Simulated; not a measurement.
# Hf4N: a trial structure relaxed, part 3 of 4

The task: take a trial cell of Hf4N to zero force and stress.

DFT PBE, scalar-relativistic, plane waves, PAW. The steps go on from the part before.

## Step 4: Final relaxation

The end of the coarse run is made exact in the group found at a tolerance of 0.06 Å and reduced to its primitive cell.

input.yaml reads:

```yaml
crystal:
  lattice:
    - [0.0, 4.5570570206, 4.5570570206]
    - [4.5570570206, 0.0, 4.5570570206]
    - [4.5570570206, 4.5570570206, 0.0]
  atoms:
    - { symbol: Hf, position: [0.8825456047, 0.352363186, 0.8825456047] }
    - { symbol: Hf, position: [0.8825456047, 0.8825456047, 0.8825456047] }
    - { symbol: Hf, position: [0.352363186, 0.8825456047, 0.8825456047] }
    - { symbol: Hf, position: [0.8825456047, 0.8825456047, 0.352363186] }
    - { symbol: "N", position: [0.75, 0.75, 0.75] }
basis:
  ecutwfc: 420
kpoints:
  mp_grid: { grid: [8, 8, 8] }
hamiltonian:
  xc: pbe
scf:
  occupations: { method: gaussian, width: 0.1 }
output:
  forces: true
  stress: true
  eigenvalues: true
  write_density: true
  write_potential: true
  elf: true
  volumetric_format: npy
relax:
  adjacent_minimum: "off"
  f_tol: 0.01
  max_steps: 80
  cell: { stress_tol: 0.05 }
```

Run with:

```sh
dft run input.yaml --threads 1 --pin off --max-ram 2560MiB --backend cpu --events-out ev --progress --plain --runs-dir out
```

Output:

```text
Warning: RAYON_NUM_THREADS=1 ignored (pool sized by the plan → 1); use --threads N
Engine: dft, x86_64-unknown-linux-gnu
Pseudopotentials: kind: paw
Pseudopotential: Hf, paw, valence charge 26, recommended cutoff 420 eV (normal), Hf.paw
Pseudopotential: N, paw, valence charge 5, recommended cutoff 420 eV (normal), N.paw
Functional definition: PBE
  parameter kappa = 0.804
  parameter beta = 0.06672455060314922
  exchange = pbe_x(kappa = kappa, mu = beta*pi^2/3)
  correlation = pbe_c(beta = beta)
Crystal: 5 atoms, lattice volume = 189.271 Å³
Basis set: ecut = 420 eV, 3695 PW (Γ), exchange–correlation on 90×90×90 points (8 copies of the dense FFT grid, shifted against one another)
Bands: 66, of which v1, the nominal top of the filled ones, is band 55 counted from 1 (54 counted from 0)
Symmetry: 24 space group operations
Space group: F-43m (ITA 216), of the structure as read, at distance tolerance 5.7e-5 Å
k-points: 29 of 512 (time reversal used)
Non-local potential: Hf, projectors of the file, l = 0: 3, l = 1: 2, l = 2: 2, l = 3: 3
Non-local potential: N, projectors of the file, l = 0: 2, l = 1: 2, l = 2: 1
PAW form: soft (Blöchl's): semilocal exchange-correlation on the pseudo side does not see the compensation charge
PAW one-centre angular grid: Hf, 590 points (default); XC on 64 Gauss nodes
PAW one-centre angular grid: N, 110 points (default); XC on 64 Gauss nodes
Initial density: superposition of atomic densities (neutral atoms: chi_scale 0, normalization atom), corrected by the library's trained network
Initial wavefunctions: pseudopotential atomic-orbital guess
Functional: x = pbe(κ = 0.804, μ = 0.2195149727645171), c = pbe(β = 0.06672455060314922)
SCF iter   1: F=—  HF=-63262.889439 eV  |F-HF|=—  |Δ(HF+E_count)|=         —  Δρ=7.87e-3  dr2=1.67e-1  ethr=1.77e-3  ⟨swp⟩=4.1  Hψ=5939  notcnv=0
preconditioner: auto → LDOS  [metal: Δε(μ)=0.009 eV  Ē_g=16.592 eV  σ=0.100 eV  W_gap=0.05  n_scr=58 (ndim 8)  ℏωp=27.1 eV  f_vac=0.275  D(μ)=9.85/eV (n_scr^D=88)  β→1.0]
SCF iter   2: F=—  HF=-63262.872969 eV  |F-HF|=—  |Δ(HF+E_count)|=   1.65e-2  Δρ=2.64e-3  dr2=1.44e-2  ethr=1.53e-4  ⟨swp⟩=2.0  Hψ=2703  notcnv=0  defer=92
SCF iter   3: F=—  HF=-63262.876360 eV  |F-HF|=—  |Δ(HF+E_count)|=   3.39e-3  Δρ=2.24e-3  dr2=1.40e-2  ethr=1.33e-5  ⟨swp⟩=2.0  Hψ=3644  notcnv=0  defer=92
SCF iter   4: F=—  HF=-63262.872066 eV  |F-HF|=—  |Δ(HF+E_count)|=   4.29e-3  Δρ=4.37e-4  dr2=3.69e-4  ethr=1.28e-5  ⟨swp⟩=2.0  Hψ=3484  notcnv=0  defer=92
SCF iter   5: F=—  HF=-63262.871945 eV  |F-HF|=—  |Δ(HF+E_count)|=   1.21e-4  Δρ=2.39e-4  dr2=1.02e-4  ethr=3.38e-7  ⟨swp⟩=2.0  Hψ=3418  notcnv=0  defer=92
SCF iter   6: F=—  HF=-63262.871853 eV  |F-HF|=—  |Δ(HF+E_count)|=   9.25e-5  Δρ=4.66e-5  dr2=5.27e-6  ethr=9.36e-8  ⟨swp⟩=2.0  Hψ=3415  notcnv=0  defer=92
SCF iter   7: F=—  HF=-63262.871954 eV  |F-HF|=—  |Δ(HF+E_count)|=   1.01e-4  Δρ=1.65e-5  dr2=7.28e-7  ethr=4.83e-9  ⟨swp⟩=2.9  Hψ=3306  notcnv=0  defer=92
SCF iter   8: F=-63262.871954 eV  HF=-63262.871954 eV  |F-HF|=7.57e-10  |Δ(HF+E_count)|=   3.45e-7  Δρ=3.63e-6  dr2=4.18e-8  ethr=9.17e-11  ⟨swp⟩=12.2  Hψ=13953  notcnv=0
SCF 1 converged in 8 iterations: F = -63262.871954 eV  dr2 = 4.18e-8
relax step   1: F+E_penalty+E_count = -63262.87195428 eV  Δ(F+E_penalty+E_count) = +0.000e0 eV  max|allowed force component| = 1.536e-2 eV/Å  Δτ_max = 0.0000 Å  P = +0.012 GPa  Ω = 189.271 Å³  (8 SCF iters, dr2 threshold 1.00e-7 eV, accepted)
Crystal: 5 atoms, lattice volume = 190.023 Å³
Basis set: ecut = 420 eV, 3719 PW (Γ), exchange–correlation on 90×90×90 points (8 copies of the dense FFT grid, shifted against one another)
Initial density: handed on by an earlier stage of this run
Initial wavefunctions: those handed on with the density
iter 1 solved again at ethr=2.99e-6 eV; its pass at ethr=3.10e-3 eV (dr2=3.26e-3 eV) is discarded
SCF iter   1: F=—  HF=-63262.871402 eV  |F-HF|=—  |Δ(HF+E_count)|=         —  Δρ=7.75e-4  dr2=3.20e-3  ethr=2.99e-6  ⟨swp⟩=2.6  Hψ=7838  notcnv=0
preconditioner: auto → LDOS  [metal: Δε(μ)=0.011 eV  Ē_g=16.567 eV  σ=0.100 eV  W_gap=0.06  n_scr=58 (ndim 8)  ℏωp=27.1 eV  f_vac=0.277  D(μ)=10.15/eV (n_scr^D=112)  β→1.0]
SCF iter   2: F=—  HF=-63262.870733 eV  |F-HF|=—  |Δ(HF+E_count)|=   6.69e-4  Δρ=4.02e-4  dr2=4.20e-4  ethr=2.93e-6  ⟨swp⟩=2.0  Hψ=3133  notcnv=0
SCF iter   3: F=—  HF=-63262.870714 eV  |F-HF|=—  |Δ(HF+E_count)|=   1.94e-5  Δρ=1.29e-4  dr2=7.29e-5  ethr=3.85e-7  ⟨swp⟩=2.0  Hψ=3394  notcnv=0
SCF iter   4: F=—  HF=-63262.870672 eV  |F-HF|=—  |Δ(HF+E_count)|=   4.15e-5  Δρ=4.14e-5  dr2=4.44e-6  ethr=6.69e-8  ⟨swp⟩=2.0  Hψ=3364  notcnv=0
SCF iter   5: F=—  HF=-63262.870828 eV  |F-HF|=—  |Δ(HF+E_count)|=   1.56e-4  Δρ=8.80e-6  dr2=2.88e-7  ethr=4.07e-9  ⟨swp⟩=2.0  Hψ=3035  notcnv=0
SCF iter   6: F=—  HF=-63262.870828 eV  |F-HF|=—  |Δ(HF+E_count)|=   5.91e-8  Δρ=3.53e-6  dr2=2.43e-8  ethr=2.64e-10  ⟨swp⟩=2.0  Hψ=3246  notcnv=0
SCF iter   7: F=-63262.870828 eV  HF=-63262.870828 eV  |F-HF|=1.78e-8  |Δ(HF+E_count)|=   1.95e-9  Δρ=2.02e-6  dr2=1.18e-8  ethr=1.35e-11  ⟨swp⟩=8.8  Hψ=13037  notcnv=0
SCF 2 converged in 7 iterations: F = -63262.870828 eV  dr2 = 1.18e-8
relax step   2: F+E_penalty+E_count = -63262.87082838 eV  Δ(F+E_penalty+E_count) = +1.126e-3 eV  max|allowed force component| = 4.215e-2 eV/Å  Δτ_max = 0.0040 Å  P = -0.179 GPa  Ω = 190.023 Å³  energy of the carried Pulay correction = -3.500e-4 eV  (7 SCF iters, dr2 threshold 1.47e-8 eV, rejected (line search))
Crystal: 5 atoms, lattice volume = 189.350 Å³
iter 1 solved again at ethr=1.87e-6 eV; its pass at ethr=3.10e-3 eV (dr2=2.04e-3 eV) is discarded
SCF iter   1: F=—  HF=-63262.872321 eV  |F-HF|=—  |Δ(HF+E_count)|=         —  Δρ=6.02e-4  dr2=2.00e-3  ethr=1.87e-6  ⟨swp⟩=2.1  Hψ=7408  notcnv=0
preconditioner: auto → LDOS  [metal: Δε(μ)=0.010 eV  Ē_g=16.568 eV  σ=0.100 eV  W_gap=0.05  n_scr=58 (ndim 8)  ℏωp=27.1 eV  f_vac=0.276  D(μ)=10.29/eV (n_scr^D=112)  β→1.0]
SCF iter   2: F=—  HF=-63262.871894 eV  |F-HF|=—  |Δ(HF+E_count)|=   4.26e-4  Δρ=3.29e-4  dr2=2.90e-4  ethr=1.83e-6  ⟨swp⟩=2.0  Hψ=3133  notcnv=0
SCF iter   3: F=—  HF=-63262.871885 eV  |F-HF|=—  |Δ(HF+E_count)|=   9.79e-6  Δρ=1.06e-4  dr2=4.87e-5  ethr=2.66e-7  ⟨swp⟩=2.0  Hψ=3394  notcnv=0
SCF iter   4: F=—  HF=-63262.871854 eV  |F-HF|=—  |Δ(HF+E_count)|=   3.06e-5  Δρ=3.12e-5  dr2=2.90e-6  ethr=4.47e-8  ⟨swp⟩=2.0  Hψ=3357  notcnv=0
SCF iter   5: F=—  HF=-63262.871974 eV  |F-HF|=—  |Δ(HF+E_count)|=   1.20e-4  Δρ=7.00e-6  dr2=1.84e-7  ethr=2.66e-9  ⟨swp⟩=2.1  Hψ=2884  notcnv=0
SCF iter   6: F=—  HF=-63262.871974 eV  |F-HF|=—  |Δ(HF+E_count)|=   4.16e-8  Δρ=3.78e-6  dr2=2.18e-8  ethr=1.68e-10  ⟨swp⟩=2.0  Hψ=3410  notcnv=0
SCF iter   7: F=—  HF=-63262.871974 eV  |F-HF|=—  |Δ(HF+E_count)|=   1.85e-8  Δρ=1.69e-6  dr2=7.94e-9  ethr=2.00e-11  ⟨swp⟩=2.0  Hψ=3507  notcnv=0
SCF iter   8: F=—  HF=-63262.871974 eV  |F-HF|=—  |Δ(HF+E_count)|=  8.44e-10  Δρ=5.08e-7  dr2=8.27e-10  ethr=7.29e-12  ⟨swp⟩=2.0  Hψ=3016  notcnv=0
SCF iter   9: F=—  HF=-63262.871974 eV  |F-HF|=—  |Δ(HF+E_count)|=  3.35e-10  Δρ=1.44e-7  dr2=6.90e-11  ethr=1.00e-12  ⟨swp⟩=3.0  Hψ=3632  notcnv=0
SCF iter  10: F=-63262.871974 eV  HF=-63262.871974 eV  |F-HF|=1.46e-11  |Δ(HF+E_count)|=  6.55e-11  Δρ=4.88e-8  dr2=6.69e-12  ethr=1.00e-12  ⟨swp⟩=6.0  Hψ=8702  notcnv=0
SCF 3 converged in 10 iterations: F = -63262.871974 eV  dr2 = 6.69e-12
relax step   3: F+E_penalty+E_count = -63262.87197391 eV  Δ(F+E_penalty+E_count) = -1.964e-5 eV  max|allowed force component| = 8.673e-4 eV/Å  Δτ_max = 0.0010 Å  P = -0.007 GPa  Ω = 189.350 Å³  energy of the carried Pulay correction = -3.693e-5 eV  (10 SCF iters, accepted)
Initial wavefunctions: pseudopotential atomic-orbital guess (no wavefunctions were taken with the density)
iter 1 solved again at ethr=2.95e-8 eV; its pass at ethr=3.10e-3 eV (dr2=3.21e-5 eV) is discarded
SCF iter   1: F=—  HF=-63262.871870 eV  |F-HF|=—  |Δ(HF+E_count)|=         —  Δρ=1.14e-6  dr2=1.94e-9  ethr=2.95e-8  ⟨swp⟩=4.0  Hψ=11656  notcnv=0
eigensolver tolerance schedule: the retry pair's looser diagonalisation over-reported the residual by 16563.99 of it (diagonalisation noise at 0.19 of the residual, at the tolerance the schedule requests for it); recorded, not acted on — ethr = c·dr2/N_el stays at c = 1.0e-1
preconditioner: auto → LDOS  [metal: Δε(μ)=0.010 eV  Ē_g=16.566 eV  σ=0.100 eV  W_gap=0.06  n_scr=58 (ndim 8)  ℏωp=27.1 eV  f_vac=0.277  D(μ)=10.22/eV (n_scr^D=112)  β→1.0]
SCF iter   2: F=—  HF=-63262.871975 eV  |F-HF|=—  |Δ(HF+E_count)|=   1.05e-4  Δρ=1.39e-6  dr2=2.87e-9  ethr=1.78e-12  ⟨swp⟩=4.0  Hψ=5237  notcnv=0
SCF iter   3: F=—  HF=-63262.871975 eV  |F-HF|=—  |Δ(HF+E_count)|=  4.22e-10  Δρ=5.73e-7  dr2=4.65e-10  ethr=1.78e-12  ⟨swp⟩=2.0  Hψ=2919  notcnv=0
SCF iter   4: F=—  HF=-63262.871975 eV  |F-HF|=—  |Δ(HF+E_count)|=  3.64e-11  Δρ=4.09e-7  dr2=2.43e-10  ethr=1.00e-12  ⟨swp⟩=1.0  Hψ=1914  notcnv=0
SCF iter   5: F=—  HF=-63262.871975 eV  |F-HF|=—  |Δ(HF+E_count)|=  2.18e-11  Δρ=2.75e-7  dr2=1.13e-10  ethr=1.00e-12  ⟨swp⟩=1.0  Hψ=1914  notcnv=0
SCF iter   6: F=-63262.871975 eV  HF=-63262.871975 eV  |F-HF|=2.91e-11  |Δ(HF+E_count)|=  2.91e-11  Δρ=1.40e-7  dr2=3.06e-11  ethr=1.00e-12  ⟨swp⟩=5.1  Hψ=8865  notcnv=0
SCF 4 converged in 6 iterations: F = -63262.871975 eV  dr2 = 3.06e-11
relax step   4: F+E_penalty+E_count = -63262.87197479 eV  Δ(F+E_penalty+E_count) = -8.792e-7 eV  max|allowed force component| = 8.642e-4 eV/Å  Δτ_max = 0.0000 Å  P = -0.006 GPa  Ω = 189.350 Å³  stress off target by 6.47e-3 GPa  SCF on the basis re-selected at this cell (its energy is not comparable with the rows above)  (6 SCF iters)
basis re-selected at this cell: Δ(F+E_penalty+E_count) = -8.792e-7 eV, ΔP = +0.000 GPa vs the last step (what re-selecting the basis moved, of the pressure what is left beyond the Pulay correction that the steps carried, after the strain that the cell walked since its last selection, with what the two solves' SCF thresholds leave and, on support functions, any second-order correction that the steps lacked; it is no measure of the basis error at this ecutwfc). This SCF's stress stands 6.47e-3 GPa from its target on what of the cell is left free (relax.cell.stress_tol is 5.00e-2 GPa) and its largest allowed force component is 8.64e-4 eV/Å (relax.f_tol is 1.00e-2 eV/Å): within both
SCF converged after 6 iterations
Free energy (F): -63262.871975 eV
Harris-Foulkes:  -63262.871975 eV  (|F-HF|=2.91e-11)
Internal energy: -63262.820891 eV  (E = F + TS)
E sigma→0 (E₀):  -63262.846433 eV
Entropy (-TS):   -0.051084 eV (-10.217 meV/atom)
Fermi energy:    7.910592 eV
--- Per-component energies (eV) ---
  E_band       = -1151.980493
  E_kinetic    = 1815.939262
  E_local      = -32937.827254  (includes V_loc(G=0)·N_el)
  E_nonlocal   = -4930.722069
  E_hartree    = 15180.103738
  E_xc         = -1251.383310
  E_vxc        = -1128.473123  (∫ρ·V_xc dr)
  E_paw        = -27838.086696  (= ΣΔE_a)
  E_vpaw       = 5668.895333  (= ΣTr[D̂ρ^β])
  E_aug_tail   = 0.000089  (compensation charges beyond the density's cutoff)
  E_ewald      = -13300.844651
  E_smearing   = -0.051084  (= −TS)
  E_closure    = -0.000000  (closes the sum)
  Σ components = -63262.871975   (vs F -63262.871975, Δ=0.00e0)
--- Forces (eV/Å), atoms counted from 1 ---
  atom   1  Hf     0.00086424    -0.00086424     0.00086424
  atom   2  Hf    -0.00086424    -0.00086424    -0.00086424
  atom   3  Hf    -0.00086424     0.00086424     0.00086424
  atom   4  Hf     0.00086424     0.00086424    -0.00086424
  atom   5  N     -0.00000000     0.00000000     0.00000000
  max |Σ_I F_I| component: 7.98e-17 eV/Å
--- Stress (GPa, compression-positive) ---
       -0.006470       0.000000       0.000000
        0.000000      -0.006470       0.000000
        0.000000       0.000000      -0.006470
  P = ⅓ Tr σ = -0.0065 GPa (-0.065 kbar)
--- Band table (eV; the first three rows and the last of 29) ---
  k-point 0: bands = ["-54.5867", "-54.5441", "-54.5441", "-54.5441", "-23.5754", "-23.4261", "-23.4261", "-23.4261", "-23.3836", "-23.3836", "-23.1681", "-23.1681", "-23.1681", "-22.8334", "-22.8334", "-22.8334", "-7.1951", "-4.6365", "-4.6307", "-4.6307", "-4.6307", "-4.6254", "-4.6254", "-4.6254", "-4.6190", "-4.5184", "-4.5184", "-4.5184", "-4.5081", "-4.5081", "-4.4838", "-4.4838", "-4.4838", "-4.4568", "-4.4568", "-4.4568", "-4.4324", "-4.4324", "-4.3987", "-4.3987", "-4.3987", "-4.3936", "-4.3936", "-4.3936", "-4.3218", "2.7253", "2.7253", "2.7253", "4.2597", "7.3405", "7.4126", "7.4126", "7.4126", "7.6334", "7.6334", "8.0424", "8.0424", "8.0424", "10.5164", "10.5164", "10.5164", "10.9238", "10.9238", "10.9419", "10.9419", "10.9419"]
  k-point 1: bands = ["-54.5860", "-54.5449", "-54.5441", "-54.5441", "-23.5588", "-23.4226", "-23.4214", "-23.4214", "-23.3809", "-23.3809", "-23.1737", "-23.1737", "-23.1680", "-22.8566", "-22.8356", "-22.8356", "-7.1800", "-4.6362", "-4.6307", "-4.6307", "-4.6305", "-4.6256", "-4.6254", "-4.6254", "-4.6192", "-4.5184", "-4.5177", "-4.5177", "-4.5078", "-4.5078", "-4.4847", "-4.4847", "-4.4839", "-4.4572", "-4.4555", "-4.4555", "-4.4324", "-4.4324", "-4.4042", "-4.4000", "-4.4000", "-4.3945", "-4.3945", "-4.3936", "-4.3131", "2.6742", "2.7533", "2.7533", "4.3837", "7.2442", "7.3990", "7.4478", "7.4478", "7.6650", "7.6650", "8.0131", "8.0396", "8.0396", "10.2390", "10.2390", "10.2409", "10.7741", "10.7741", "10.9274", "11.0831", "11.0831"]
  k-point 2: bands = ["-54.5840", "-54.5469", "-54.5441", "-54.5441", "-23.5191", "-23.4121", "-23.4121", "-23.4065", "-23.3705", "-23.3705", "-23.1894", "-23.1894", "-23.1680", "-22.9195", "-22.8409", "-22.8409", "-7.1436", "-4.6356", "-4.6307", "-4.6307", "-4.6298", "-4.6261", "-4.6253", "-4.6253", "-4.6198", "-4.5184", "-4.5158", "-4.5158", "-4.5070", "-4.5070", "-4.4869", "-4.4869", "-4.4839", "-4.4583", "-4.4522", "-4.4522", "-4.4323", "-4.4323", "-4.4146", "-4.4048", "-4.4048", "-4.3954", "-4.3954", "-4.3936", "-4.2950", "2.5640", "2.8230", "2.8230", "4.7116", "6.9828", "7.3446", "7.4572", "7.4572", "7.8439", "7.8439", "7.9299", "8.0523", "8.0523", "9.7745", "9.8003", "9.8003", "10.3512", "10.3512", "10.8930", "11.0954", "11.0954"]
  k-point 28: bands = ["-54.5781", "-54.5528", "-54.5441", "-54.5441", "-23.4005", "-23.3923", "-23.3787", "-23.3701", "-23.3482", "-23.3081", "-23.2245", "-23.2076", "-23.1900", "-23.1048", "-22.8685", "-22.8676", "-7.0566", "-4.6336", "-4.6307", "-4.6307", "-4.6279", "-4.6278", "-4.6251", "-4.6251", "-4.6217", "-4.5158", "-4.5143", "-4.5106", "-4.5049", "-4.5038", "-4.4926", "-4.4902", "-4.4879", "-4.4529", "-4.4492", "-4.4479", "-4.4336", "-4.4273", "-4.4248", "-4.4246", "-4.4056", "-4.4040", "-4.4012", "-4.3965", "-4.2571", "2.2763", "3.0071", "3.0826", "6.1280", "6.4083", "6.8296", "7.1635", "7.5452", "7.6962", "7.7622", "8.3232", "8.5116", "8.5343", "8.5607", "8.6764", "9.3039", "9.7882", "9.9765", "10.3147", "10.8682", "10.9841"]
--- Relaxed structure (3 steps of the walk, 2 accepted, 1 SCFs on fresh bases) ---
  F+E_penalty+E_count = -63262.87197479 eV   max|allowed force component| = 8.642e-4 eV/Å   (the final SCF, on the basis selected at the relaxed cell)
  cell:  # Å, volume = 189.3499 Å³
    - [-7.643058049343387e-35, 4.557692969793982, 4.557692969793982]
    - [4.557692969793982, -2.5476860164477946e-34, 4.557692969793982]
    - [4.557692969793982, 4.557692969793982, -6.369215041119487e-34]
  atoms:
    - { symbol: Hf, position: [0.8824831538911851, 0.3525505383264441, 0.8824831538911851] }
    - { symbol: Hf, position: [0.8824831538911851, 0.8824831538911851, 0.8824831538911851] }
    - { symbol: Hf, position: [0.3525505383264441, 0.8824831538911851, 0.8824831538911851] }
    - { symbol: Hf, position: [0.8824831538911851, 0.8824831538911851, 0.3525505383264441] }
    - { symbol: N, position: [0.75, 0.75, 0.75] }
```

It took 95 s on 1 thread of Intel Xeon Platinum 8488C (Sapphire Rapids), shared host; peak memory 0.64 GiB.

Relaxation path:

```
step  E - E(step 1) (eV/cell)  largest force component (eV/Å)  pressure (GPa)  volume (Å³)
   1                   0.0000                          0.0154            0.01       189.27
   2                   0.0011                          0.0422           -0.18       190.02
   3                   0.0000                          0.0009           -0.01       189.35
   4                   0.0000                          0.0009           -0.01       189.35
```

Step 1 is the start. Step 4 repeats the geometry before it on a plane-wave basis chosen anew for that cell, so its energy need not be comparable with the rows above. Step 2 was tried and not accepted.

Lengths and angles in the start's conventional setting:

|  | before | after | change |
| --- | --- | --- | --- |
| a (Å) | 9.114 | 9.115 | 0.0 % |
| b (Å) | 9.114 | 9.115 | 0.0 % |
| c (Å) | 9.114 | 9.115 | 0.0 % |
| volume (Å³/atom) | 37.85 | 37.87 | 0.0 % |
| shortest distance (Å) | 2.092 | 2.092 | 0.0 % |
| space group (0.01 Å) | F-43m | F-43m | same |

The run keeps the 24 symmetry operations of the start, so it could not have lowered the symmetry.

Axes a, b and c in the maps are those of this run's conventional cell (a, b, c = 9.115, 9.115, 9.115 Å).

Density in a lattice plane of the grid's cell (edges 9.12 and 9.12 Å, at 0.118 of the third edge), which holds Hf.

Values in e/Å³, 12 rows by 12 columns:
```
 0.38  0.15  0.08  0.04  0.02  0.01  0.02  0.02  0.04  0.18  9.64 14.83
 0.27  0.08  0.04  0.02  0.01  0.02  0.03  0.04  0.08  0.22  6.39  9.64
 0.07  0.04  0.02  0.02  0.02  0.04  0.07  0.18  0.22  0.26  0.22  0.18
 0.03  0.02  0.01  0.02  0.04  0.08  0.27  9.64  6.40  0.22  0.08  0.04
 0.02  0.01  0.02  0.04  0.08  0.15  0.38 14.83  9.64  0.18  0.04  0.02
 0.01  0.02  0.03  0.07  0.27  0.38  0.25  0.38  0.27  0.07  0.03  0.02
 0.02  0.02  0.04  0.18  9.64 14.83  0.38  0.15  0.08  0.04  0.02  0.01
 0.03  0.04  0.08  0.22  6.39  9.64  0.27  0.08  0.04  0.02  0.01  0.02
 0.07  0.18  0.22  0.26  0.22  0.18  0.07  0.04  0.02  0.02  0.02  0.04
 0.27  9.64  6.40  0.22  0.08  0.04  0.03  0.02  0.01  0.02  0.04  0.08
 0.38 14.83  9.64  0.18  0.04  0.02  0.02  0.01  0.02  0.04  0.08  0.15
 0.25  0.38  0.27  0.07  0.03  0.02  0.01  0.02  0.03  0.07  0.27  0.38
```
Columns run along the first of these edges and rows up along the second, over one cell in 12 and 12 even steps from the bottom left corner. Atoms in the plane (fractional): Hf at (0.38, 0.38), Hf at (0.88, 0.88), Hf at (0.12, 0.12), Hf at (0.62, 0.62).

ELF in the same plane.

Ten even steps from ' ' (0.09) to '@' (0.84):
```
..++++--------::..              ..    ::**%%##--
  --####++==--..                      ++@@@@@@##
  ::****==::..          ....    ..    ==@@@@@@##
  --++==::..        ..::..      ..--::..==##**::
..----::..      ..::----..        ::==::        
..::..        ..::==++--  ::**##==..::--..    ..
..          ..::==****::  ##@@@@@@==    ..    ..
          ..--==++####--  ##@@@@@@++            
        ..::--------++++..--##%%**::    ..      
        ......        ..--..        ......      
        ..    ::**%%##--..++++--------::..      
              ++@@@@@@##  --####++==--..        
....    ..    ==@@@@@@##  ::****==::..          
..      ..--::..==##**::  --++==::..        ..::
..        ::==::        ..----::..      ..::----
  ::**##==..::--..    ....::..        ..::==++--
  ##@@@@@@==    ..    ....          ..::==****::
  ##@@@@@@++                      ..--==++####--
..--##%%**::    ..              ..::--------++++
--..        ......              ......        ..
```
Columns run along the first of these edges and rows up along the second, over one cell in 24 and 20 even steps from the bottom left corner. Atoms in the plane (fractional): Hf at (0.38, 0.38), Hf at (0.88, 0.88), Hf at (0.12, 0.12), Hf at (0.62, 0.62).

Both are smooth fields of the valence electrons: close to the nuclei they are not physical.

The highest ELF values outside the cores: 0.82 in the shell around N, 0.6 Å from N; 0.76 between the atoms, 1.9 Å from Hf.

[end of part 3 of 4]
